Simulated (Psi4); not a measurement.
**UO3LYP-D3(BJ)/cc-pVTZ-F12 (density fitting) run of SiHSF2 (SMILES F[SiH](F)[S])**

What is the vertical doublet–quartet gap of SiHSF2 at UO3LYP-D3(BJ)/cc-pVTZ-F12 (density fitting)? 

The results are computed with Psi4 1.11.

3 further runs of the same task are left out: 1 that didn't finish, 2 set aside as unsound or not needed.

### 1 The structure to begin with

SiHSF2: 5 atoms, total charge 0, spin state doublet. As SMILES, `F[SiH](F)[S]`. Geometry: relaxed at PBE0-D4/def2-TZVP.

Bond lengths: F1–Si2 1.583 Å, Si2–F3 1.583 Å, Si2–S4 2.103 Å, Si2–H5 1.474 Å. Angles: F1–Si2–F3 105.5°, F1–Si2–S4 111.8°, F3–Si2–S4 111.9°, F1–Si2–H5 110.0°, F3–Si2–H5 110.0°, S4–Si2–H5 107.6°.

### 2 The energy at UO3LYP-D3(BJ)/cc-pVTZ-F12 (density fitting)

Input file calc.in:

```
memory 1600 MB

molecule system {
  0 2
  F     -0.55690229    -0.83185744     2.86369097
  Si     0.16516206     0.01889726     0.08843918
  F      0.15231193     3.00938885     0.14286330
  S     -2.37387396    -1.42258583    -2.60838897
  H      2.70759959    -0.91330464    -0.56483914
  units au
}

set basis cc-pVTZ-F12
set reference uks

E, wfn = energy('o3lyp-d3bj', return_wfn=True)
```

The run is started by

```sh
$ psi4 calc.in calc.out -n 1
```

calc.out:

```text
[...]
  Running in c1 symmetry.
[...]
  Nuclear repulsion =  219.048892468230804
[...]
  Multiplicity = 2
[...]
  Nalpha       = 25
  Nbeta        = 24
[...]
    Number of basis functions: 248
[...]
   @DF-UKS iter   1:  -888.01833037491429   -3.67755e-01   2.91941e-03 DIIS/ADIIS
[...]
   @DF-UKS iter   8:  -888.15522058371516   -4.65813e-07   6.16609e-07 DIIS
[...]
   @S^2 Observed:                7.545132025E-01
[...]
    Orbital Energies [Eh]
    ---------------------
    Alpha Occupied:
       1A    -88.526978     2A    -65.872876     3A    -24.508044
       4A    -24.508028     5A     -7.896609     6A     -5.883981
       7A     -5.872198     8A     -5.867192     9A     -5.287565
      10A     -3.659771    11A     -3.659046    12A     -3.657493
      13A     -1.189524    14A     -1.170675    15A     -0.725996
      16A     -0.556023    17A     -0.490699    18A     -0.472102
      19A     -0.457996    20A     -0.429114    21A     -0.415576
      22A     -0.408758    23A     -0.345005    24A     -0.325612
      25A     -0.289102
    Alpha Virtual:
[...]
  @DF-UKS Final Energy:  -888.15522058371516
   => Energetics <=
    Nuclear Repulsion Energy =            219.0488924682308038
    One-Electron Energy =               -1667.3413251153642705
    Two-Electron Energy =                 620.4849762146441208
    DFT Exchange-Correlation Energy =     -60.3385660005463649
    Empirical Dispersion Energy =          -0.0091981506794514
    VV10 Nonlocal Energy =                  0.0000000000000000
    Total Energy =                       -888.1552205837151632
[...]
 Multipole Moments:
 ------------------------------------------------------------------------------------
     Multipole            Electronic (a.u.)      Nuclear  (a.u.)        Total (a.u.)
 ------------------------------------------------------------------------------------
 L = 1.  Multiply by 2.5417464519 to convert [e a0] to [Debye]
 Dipole X            :         -0.9213811            1.1465921            0.2252110
 Dipole Y            :          1.3316303           -1.5814621           -0.2498318
 Dipole Z            :          1.6396146           -1.9339232           -0.2943086
 Magnitude           :                                                    0.4469378
[...]
```

Wall time 31 s (1 thread of AMD EPYC 7R43 (Zen 3), shared host); peak memory 1.1 GiB.

### 3 The quartet at the same level

Input file f2hssi.dat:

```
memory 1600 mb

molecule molecule1 {
  0 4
  F
  Si 1 1.582867
  F 2 1.582777 1 105.45322
  S 2 2.103269 3 111.85209 1 121.79536
  H 2 1.474094 3 110.0461 1 -118.6453
}

set globals {
  reference uks
}

energy("o3lyp-d3bj/cc-pVTZ-F12")
```

The run is started by

```sh
$ psi4 f2hssi.dat f2hssi.out -n 1
```

f2hssi.out:

```text
[...]
  Running in c1 symmetry.
[...]
  Nuclear repulsion =  219.048850058306101
[...]
  Multiplicity = 4
[...]
  Nalpha       = 26
  Nbeta        = 23
[...]
    Number of basis functions: 248
[...]
   @DF-UKS iter   1:  -887.69803212684030   -4.74699e-02   3.12905e-03 ADIIS/DIIS
[...]
   @DF-UKS iter  22:  -887.91697018394041   -3.47187e-07   3.23003e-07 DIIS
[...]
   @S^2 Observed:                3.753643873E+00
[...]
    Orbital Energies [Eh]
    ---------------------
    Alpha Occupied:
       1A    -88.641747     2A    -65.856123     3A    -24.515784
       4A    -24.515749     5A     -8.006762     6A     -5.991181
       7A     -5.990670     8A     -5.978134     9A     -5.277490
      10A     -3.649459    11A     -3.649233    12A     -3.646231
      13A     -1.198358    14A     -1.179689    15A     -0.829786
      16A     -0.575789    17A     -0.501822    18A     -0.487881
      19A     -0.480061    20A     -0.443379    21A     -0.441334
      22A     -0.427978    23A     -0.409695    24A     -0.407533
      25A     -0.378540    26A     -0.073392
    Alpha Virtual:
[...]
  @DF-UKS Final Energy:  -887.91697018394041
   => Energetics <=
    Nuclear Repulsion Energy =            219.0488500583061011
    One-Electron Energy =               -1665.4793968095366381
    Two-Electron Energy =                 618.8249602271545200
    DFT Exchange-Correlation Energy =     -60.3021855097940076
    Empirical Dispersion Energy =          -0.0091981500703043
    VV10 Nonlocal Energy =                  0.0000000000000000
    Total Energy =                       -887.9169701839404070
[...]
 Multipole Moments:
 ------------------------------------------------------------------------------------
     Multipole            Electronic (a.u.)      Nuclear  (a.u.)        Total (a.u.)
 ------------------------------------------------------------------------------------
 L = 1.  Multiply by 2.5417464519 to convert [e a0] to [Debye]
 Dipole X            :          0.0275602            0.6236297            0.6511899
 Dipole Y            :         -2.0166742            2.1303131            0.1136389
 Dipole Z            :         -1.5346594            1.6212983            0.0866389
 Magnitude           :                                                    0.6666846
[...]
```

It took 59 s on 1 thread of AMD EPYC 7R43 (Zen 3), shared host; peak memory 1.1 GiB.

### 4 Results

Level: UO3LYP-D3(BJ)/cc-pVTZ-F12 (density fitting).

| quantity | value |
| --- | --- |
| doublet: total energy | -888.15522 Eh |
| doublet: dipole moment | 1.14 D |
| doublet: HOMO energy (highest over α and β) | -7.47 eV |
| doublet: LUMO energy (lowest over α and β) | -5.90 eV |
| doublet: dispersion energy | -24.15 kJ/mol |
| doublet: ⟨S²⟩ | 0.755 |
| quartet: total energy | -887.91697 Eh |
| quartet: dipole moment | 1.69 D |
| quartet: HOMO energy (highest over α and β) | -2.00 eV |
| quartet: dispersion energy | -24.15 kJ/mol |
| quartet: ⟨S²⟩ | 3.754 |
| vertical energy of the quartet above the doublet | 6.483 eV |

What this shows: At this shape the quartet lies 6.48 eV (150 kcal/mol) above the doublet.
